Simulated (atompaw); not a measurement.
**Potentials for Mn that differ in a few settings**

Aim: generate and test one potential in full, then change a few of its settings and see what happens to hardness, ghosts and scattering.

Program: atompaw 4.2.0.5. Reference atom: PBEsol, scalar-relativistic, spherical and spin-unpolarised. All values are calculated.

2 further runs of the same task are left out: 1 that didn't finish, 1 set aside as unsound or not needed.

## (1) The design

The settings as typed:

| Property | Result |
| --- | --- |
| element | manganese (Mn, Z = 25) |
| type | PAW |
| frozen core | [Ne] |
| valence charge | 15 |
| reference configuration | 3s2 3p6 3d4 4s0 4p0 (charge +3) |
| partial waves | 3s (bound): rc 1.25 bohr; 4s (bound, empty): rc 1.50 bohr; 3p (bound): rc 0.95 bohr; 4p (bound, empty): rc 1.32 bohr; 3d (bound): rc 1.50 bohr; 3d channel at 0.6 Ry: rc 1.50 bohr |
| local potential | ultrasoft scheme with l = 3 at 0 Ry, radius 1.45 bohr |
| core correction | smooth core density matched at 1.40 bohr |
| augmentation charge | sinc compensation charge, radius 1.15 bohr; PAW radius 1.50 bohr; waves and projectors: custom polynom2 7 10 vanderbiltortho |

The outer shells as boxes (Hund's rule for the drawing; the calculation is spin-unpolarised):

```
[Ne] core
3s [↑↓]
3p [↑↓][↑↓][↑↓]
3d [↑ ][↑ ][↑ ][↑ ][  ]
4s [  ]
4p [  ][  ][  ]
```

## (2) Generation of the first potential

Mn.input

```
Mn 25
GGA-PBESOL scalarrelativistic loggrid 1500 logderivrange -11 5 401
4 4 3 0 0 0
4 0 0
4 1 0
3 2 4
0 0 0
c
c
v
v
c
v
v
v
2
1.50 1.15 1.45 1.40
n
n
y
0.6
n
custom polynom2 7 10 vanderbiltortho sinc
3 0 ultrasoft
1.25
1.50
0.95
1.32
1.50
1.50
PWSCFOUT
UPFDX 0.0125d0 UPFXMIN -7.d0 UPFZMESH 25.d0
END
```

Command:

```sh
atompaw < Mn.input > Mn.log
```

Output in the file Mn (summary file):

```text
 Completed calculations for Mn (AE)

 Exchange-correlation type: GGA, Perdew-Burke-Ernzerhof modified (PBEsol)

 Radial integration grid is logarithmic 
 r0 =   3.3078265E-04 h =   8.2695663E-03   n =      1500 rmax =   8.0000000E+01

 Scalar relativistic calculation

 AEatom converged in  22 iterations
   nz     =  25.00
   delta  =       5.594153575020E-17

 All Electron Orbital energies:         
  n  l      occupancy      energy
  1  0      2.0000000E+00 -4.7476157E+02
  2  0      2.0000000E+00 -5.7338840E+01
  3  0      2.0000000E+00 -8.9336660E+00
  4  0      0.0000000E+00 -2.1960780E+00
  2  1      6.0000000E+00 -4.9006438E+01
  3  1      6.0000000E+00 -6.6250235E+00
  4  1      0.0000000E+00 -1.7008709E+00
  3  2      4.0000000E+00 -3.0254097E+00

 Total energy
   Total                    :    -2310.18245098795114

 ---
 Completed calculations for Mn (SC)

 Exchange-correlation type: GGA, Perdew-Burke-Ernzerhof modified (PBEsol)

 Radial integration grid is logarithmic 
 r0 =   3.3078265E-04 h =   8.2695663E-03   n =      1500 rmax =   8.0000000E+01

 Scalar relativistic calculation

 SCatom converged in   1 iterations
   nz     =  25.00
   delta  =       6.224980908090E-19

 Valence Electron Orbital energies:         
  n  l      occupancy      energy
   3  0      2.0000000E+00 -8.9336660E+00
   4  0      0.0000000E+00 -2.1960780E+00
   3  1      6.0000000E+00 -6.6250235E+00
   4  1      0.0000000E+00 -1.7008709E+00
   3  2      4.0000000E+00 -3.0254097E+00

 Total energy
   Total                    :    -2310.18245098817260
   Valence                  :     -279.39393915754113

 PAW parameters: 
       lmax =            2
         rc =    1.5104686975790844     
        irc =         1020
   rc_shape =    1.1591970108947902     
    rc_vloc =    1.4613115703434025     
    rc_core =    1.4021082283324733     
   Vloc: Non norm-conserving form with l= 3;e=   0.0000E+00
   Projector type: improved polynomial pseudization + Vanderbilt ortho.
   Sinc^2 compensation charge shape zeroed at   1.1592E+00

 Number of basis functions     6
 No.   n  nodes  l      Energy         Cp coeff         Occ
  1    3    2    0   -0.8933666E+01  0.7181719E+00  0.2000000E+01
  2    4    3    0   -0.2196078E+01  0.4726766E+01  0.0000000E+00
  3    3    1    1   -0.6625024E+01 -0.6281367E-01  0.6000000E+01
  4    4    2    1   -0.1700871E+01  0.1931610E+02  0.0000000E+00
  5    3    0    2   -0.3025410E+01  0.2589969E+01  0.4000000E+01
  6  999    1    2    0.6000000E+00 -0.2070666E+01  0.0000000E+00

 Eigenvalues of overlap operator (in the basis of projectors):
    1        9.04291189E-01
    2        1.33919312E+00
    3        2.85121051E+00
    4        3.10688249E+01
    5        8.24576406E+02
    6        5.89239622E+06

 Orbital leakage outside PAW augmentation regions
   orb  is_core?  %out_of_sphere
   1 0    T          -0.00
   2 0    T           0.00
   3 0    F           3.40
   4 0    F          88.37
   2 1    T           0.00
   3 1    F           5.87
   4 1    F          92.41
   3 2    F          16.67

 Summary of PAW energies
   Total valence energy     :   -279.39433560325165
   Smooth energy            :     99.11685727075721
   One center               :   -378.51119287400888
   Smooth kinetic           :     47.31782894870733
   Vloc energy              :      5.88194244100340
   Smooth exch-corr         :    -12.23912041586689
   One-center xc            :    -87.42389879890932
```

Wall time 1.6 s (1 thread, shared host).

All-electron and pseudo partial waves u(r) = r·R(r), from the program's wave files:

```csv
r (bohr),3s AE,3s PS
0.058,0.2149,0.1534
0.115,-0.3408,0.3010
0.173,-0.6316,0.4449
0.231,-0.5810,0.5797
0.288,-0.3258,0.7011
0.346,0.0174,0.8114
0.404,0.3607,0.9069
0.462,0.6584,0.9863
0.519,0.8878,1.0478
0.577,1.0538,1.0929
0.635,1.1571,1.1204
0.692,1.2069,1.1303
0.750,1.2155,1.1242
0.808,1.1920,1.1030
0.865,1.1464,1.0698
0.923,1.0843,1.0256
0.981,1.0126,0.9729
1.038,0.9370,0.9143
1.096,0.8586,0.8488
1.154,0.7809,0.7784
1.212,0.7059,0.7058
1.269,0.6360,0.6360
1.327,0.5693,0.5693
1.385,0.5076,0.5076
1.442,0.4519,0.4519
1.500,0.4002,0.4002
```

## (3) Logarithmic derivatives

Taken from the files of the generation run. The phase is arctan(r·u′/u) with u = r·R, unwrapped, with energies in Ry. A pole is an energy at which the radial function vanishes at the test radius. The pseudo phase is shifted by a multiple of π to meet the all-electron one at the reference energy. Levels narrower than the energy grid can be missing from the poles. The last column is the largest difference on the grid between −1 and +1 Ry.

| channel | radius (bohr) | reference (Ry) | poles AE | poles PS | window around the reference with phases within 0.05 rad (Ry) | largest difference near zero (rad) |
| --- | --- | --- | --- | --- | --- | --- |
| s | 1.51 | -2.20 | -8.20 | -8.20 | below 0.6 | 0.076 |
| p | 1.51 | -1.70 | -5.68 | -5.68, 1.47 | below 0.1 | 0.901 |
| d | 1.51 | -3.03 | -1.74 | -1.73 | below 3.4 | 0.001 |

Phases (rad) along the scan:

```csv
E (Ry),p AE,p PS,s AE,s PS
-11.00,1.281,1.276,1.167,1.162
-10.52,1.263,1.257,1.075,1.069
-10.04,1.238,1.232,0.862,0.854
-9.56,1.206,1.199,0.083,0.074
-9.08,1.160,1.153,-1.116,-1.116
-8.60,1.087,1.079,-1.460,-1.460
-8.12,0.951,0.941,-1.586,-1.587
-7.64,0.620,0.606,-1.653,-1.654
-7.16,-0.328,-0.336,-1.697,-1.699
-6.68,-1.157,-1.157,-1.731,-1.732
-6.20,-1.439,-1.439,-1.759,-1.760
-5.72,-1.563,-1.564,-1.784,-1.785
-5.24,-1.635,-1.637,-1.808,-1.809
-4.76,-1.684,-1.686,-1.833,-1.834
-4.28,-1.722,-1.725,-1.858,-1.859
-3.80,-1.755,-1.757,-1.886,-1.887
-3.32,-1.785,-1.787,-1.918,-1.918
-2.84,-1.815,-1.816,-1.954,-1.954
-2.36,-1.846,-1.846,-1.997,-1.997
-1.88,-1.879,-1.879,-2.050,-2.050
-1.40,-1.916,-1.916,-2.117,-2.117
-0.92,-1.959,-1.961,-2.203,-2.206
-0.44,-2.010,-2.021,-2.320,-2.327
0.04,-2.075,-2.112,-2.481,-2.499
0.52,-2.159,-2.301,-2.704,-2.745
1.00,-2.272,-3.173,-2.999,-3.075
1.48,-2.428,-4.731,-3.337,-3.447
1.96,-2.650,-5.044,-3.653,-3.775
2.44,-2.950,-5.209,-3.901,-4.018
2.92,-3.305,-5.362,-4.080,-4.188
3.40,-3.640,-5.537,-4.210,-4.309
3.88,-3.900,-5.756,-4.304,-4.397
4.36,-4.086,-6.027,-4.376,-4.465
4.84,-4.218,-6.334,-4.432,-4.518
```

## (4) Cutoff and ghost test in a Bessel basis

This step uses the generator's waves and projectors in a separate script. Basis: spherical Bessel functions vanishing at 20 bohr, q² up to the cutoff; potential fixed at the reference.

Even at 400 Ry an occupied level stays 72 mRy from its reference, so no cutoffs are read. The ghost test is not conclusive.

## (5) Changed: waves 4p (bound, empty): rc 1.50 bohr; local potential bessel scheme, radius 1.45 bohr

Mn.input, as its differences from that of step 2:

```diff
@@ -23,3 +23,3 @@
 custom polynom2 7 10 vanderbiltortho sinc
-3 0 ultrasoft
+bessel
 1.25
@@ -27,3 +27,3 @@
 0.95
-1.32
+1.50
 1.50
```

Command:

```sh
atompaw < Mn.input > Mn.log
```

Output in the file Mn (summary file):

```text
 Completed calculations for Mn (AE)

 Exchange-correlation type: GGA, Perdew-Burke-Ernzerhof modified (PBEsol)

 Radial integration grid is logarithmic 
 r0 =   3.3078265E-04 h =   8.2695663E-03   n =      1500 rmax =   8.0000000E+01

 Scalar relativistic calculation

 AEatom converged in  22 iterations
   nz     =  25.00
   delta  =       5.594153575020E-17

[... all-electron levels as in step 2 ...]

 Total energy
   Total                    :    -2310.18245098795114

 ---
 Completed calculations for Mn (SC)

 Exchange-correlation type: GGA, Perdew-Burke-Ernzerhof modified (PBEsol)

 Radial integration grid is logarithmic 
 r0 =   3.3078265E-04 h =   8.2695663E-03   n =      1500 rmax =   8.0000000E+01

 Scalar relativistic calculation

 SCatom converged in   1 iterations
   nz     =  25.00
   delta  =       6.224980908090E-19

 Valence Electron Orbital energies:         
  n  l      occupancy      energy
   3  0      2.0000000E+00 -8.9336660E+00
   4  0      0.0000000E+00 -2.1960780E+00
   3  1      6.0000000E+00 -6.6250235E+00
   4  1      0.0000000E+00 -1.7008709E+00
   3  2      4.0000000E+00 -3.0254097E+00

 Total energy
   Total                    :    -2310.18245098817260
   Valence                  :     -279.39393915754113

 PAW parameters: 
       lmax =            2
         rc =    1.5104686975790844     
        irc =         1020
   rc_shape =    1.1591970108947902     
    rc_vloc =    1.4613115703434025     
    rc_core =    1.4021082283324733     
   Vloc: truncated form - Vps(r)=A.sin(qr)/r for r<rc
   Projector type: improved polynomial pseudization + Vanderbilt ortho.
   Sinc^2 compensation charge shape zeroed at   1.1592E+00

 Number of basis functions     6
 No.   n  nodes  l      Energy         Cp coeff         Occ
  1    3    2    0   -0.8933666E+01  0.8693228E-01  0.2000000E+01
  2    4    3    0   -0.2196078E+01  0.9378892E+01  0.0000000E+00
  3    3    1    1   -0.6625024E+01 -0.1143091E+00  0.6000000E+01
  4    4    2    1   -0.1700871E+01  0.9865792E+01  0.0000000E+00
  5    3    0    2   -0.3025410E+01 -0.4443035E+02  0.4000000E+01
  6  999    1    2    0.6000000E+00  0.6068949E+02  0.0000000E+00

 Eigenvalues of overlap operator (in the basis of projectors):
    1        8.61909198E-01
    2        8.72578096E-01
    3        2.80249074E+00
    4        1.73909588E+01
    5        3.15644027E+03
    6        2.20754238E+04

 Orbital leakage outside PAW augmentation regions
   orb  is_core?  %out_of_sphere
   1 0    T          -0.00
   2 0    T           0.00
   3 0    F           3.40
   4 0    F          88.37
   2 1    T           0.00
   3 1    F           5.87
   4 1    F          92.41
   3 2    F          16.67

 Summary of PAW energies
   Total valence energy     :   -279.39433560325074
   Smooth energy            :    129.60045615742294
   One center               :   -408.99479176067365
   Smooth kinetic           :     47.31782894870733
   Vloc energy              :     36.36554132766913
   Smooth exch-corr         :    -12.23912041586689
   One-center xc            :    -87.42389879890932
```

Wall time 1.7 s (1 thread, shared host).

Compared with the first run, the phase difference near zero goes from 0.90 to 0.02 rad.

## (6) Comparison

No cutoffs could be read for these potentials. The phase difference is the largest within 1 Ry of zero, over the channels with partial waves.

```tsv
change	outcome	bound ghosts	phase difference near zero (rad)	lowest overlap eigenvalue (Bessel basis)
first potential	generated	not determined	0.901	0.610
waves 4p (bound, empty): rc 1.50 bohr; local potential bessel scheme, radius 1.45 bohr	generated	not determined	0.020	0.620
```

The first potential by itself. Even at 400 Ry an occupied level stays 72 mRy from its reference, so no cutoffs are read. Ghosts could not be judged. Of the channels read, p scatters worst near zero energy, by up to 0.90 rad.
